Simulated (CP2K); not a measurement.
Input of a CP2K 2026.2 run:

The input zrb_bands.inp:

```
&GLOBAL
  PROJECT zrb_bands
  RUN_TYPE ENERGY
  PRINT_LEVEL LOW
&END GLOBAL
&FORCE_EVAL
  METHOD QS
  &DFT
    BASIS_SET_FILE_NAME BASIS_MOLOPT_UZH
    POTENTIAL_FILE_NAME POTENTIAL_UZH
    &MGRID
      CUTOFF 700
      REL_CUTOFF 60
      NGRIDS 4
    &END MGRID
    &QS
      METHOD GPW
      EPS_DEFAULT 1.0E-9
    &END QS
    &KPOINTS
      SCHEME MONKHORST-PACK 10 10 10
      GAMMA_CENTERED T
      SYMMETRY T
      SYMMETRY_BACKEND SPGLIB
    &END KPOINTS
    &SCF
      SCF_GUESS ATOMIC
      EPS_SCF 1.0E-6
      MAX_SCF 100
      ADDED_MOS 13
      CHOLESKY OFF
      EPS_EIGVAL 1.0E-7
      &DIAGONALIZATION ON
        ALGORITHM STANDARD
      &END DIAGONALIZATION
      &MIXING ON
        METHOD BROYDEN_MIXING
        ALPHA 0.4
        BETA 1.5
        NBUFFER 8
      &END MIXING
      &SMEAR ON
        METHOD FERMI_DIRAC
        ELECTRONIC_TEMPERATURE [K] 1160.452
      &END SMEAR
    &END SCF
    &XC
      &XC_FUNCTIONAL
        &MGGA_X_TB09
        &END MGGA_X_TB09
        &LDA_C_PW
        &END LDA_C_PW
      &END XC_FUNCTIONAL
    &END XC
    &PRINT
      &KPOINTS ON
      &END KPOINTS
      &MULLIKEN ON
      &END MULLIKEN
      &MO ON
        ENERGIES T
        OCCUPATION_NUMBERS T
        &EACH
          QS_SCF 0
        &END EACH
        ADD_LAST NUMERIC
      &END MO
      &BAND_STRUCTURE
        FILE_NAME bands.bs
        ADDED_MOS 2
        &KPOINT_SET
          UNITS B_VECTOR
          NPOINTS 6
          SPECIAL_POINT GAMMA 0.00000000 0.00000000 0.00000000
          SPECIAL_POINT X 0.50000000 0.00000000 0.50000000
          SPECIAL_POINT W 0.50000000 0.25000000 0.75000000
          SPECIAL_POINT K 0.37500000 0.37500000 0.75000000
          SPECIAL_POINT GAMMA 0.00000000 0.00000000 0.00000000
          SPECIAL_POINT L 0.50000000 0.50000000 0.50000000
          SPECIAL_POINT U 0.62500000 0.25000000 0.62500000
          SPECIAL_POINT W 0.50000000 0.25000000 0.75000000
          SPECIAL_POINT L 0.50000000 0.50000000 0.50000000
          SPECIAL_POINT K 0.37500000 0.37500000 0.75000000
        &END KPOINT_SET
        &KPOINT_SET
          UNITS B_VECTOR
          NPOINTS 6
          SPECIAL_POINT U 0.62500000 0.25000000 0.62500000
          SPECIAL_POINT X 0.50000000 0.00000000 0.50000000
        &END KPOINT_SET
      &END BAND_STRUCTURE
    &END PRINT
  &END DFT
  &SUBSYS
    &CELL
      A 3.2880465325 0.0000000000 0.0000000000
      B 1.6440232663 2.8475318260 0.0000000000
      C 1.6440232663 0.9491772753 2.6846787517
      PERIODIC XYZ
    &END CELL
    &COORD
      SCALED
      Zr  0.0000000000 0.0000000000 0.0000000000
      B   0.5000000000 0.5000000000 0.5000000000
    &END COORD
    &KIND Zr
      BASIS_SET TZVP-MOLOPT-PBE-GTH-q12
      POTENTIAL GTH-PBE-q12
    &END KIND
    &KIND B
      BASIS_SET TZVP-MOLOPT-PBE-GTH-q3
      POTENTIAL GTH-PBE-q3
    &END KIND
    &PRINT
      &ATOMIC_COORDINATES ON
      &END ATOMIC_COORDINATES
      &CELL ON
      &END CELL
    &END PRINT
  &END SUBSYS
  &PRINT
    &FORCES ON
    &END FORCES
  &END PRINT
&END FORCE_EVAL
```

Potentials or basis: POTENTIAL_UZH Zr GTH-PBE-q12, B GTH-PBE-q3; TZVP-MOLOPT-PBE-GTH basis.

The run is started by

```sh
$ OMP_NUM_THREADS=1 cp2k.psmp -i zrb_bands.inp -o zrb_bands.out
```

(1) Estimate the Mulliken charges.

(2) What does it give for the band gap on the k mesh?

Answers

(1) Zr -0.57; B +0.57 e.

(2) none (metal or under the smearing width).

Caveat: this is a model potential without an energy functional, so only levels have meaning; the basis of atomic orbitals isn't converged, which shifts pressures, moduli and gaps.

Timing: the TB-mBJ band structure behind this (2 atoms in its input) took 16 min of wall time on one thread of Intel Xeon Platinum 8259CL (Skylake/Cascade Lake). The host was shared with other jobs.
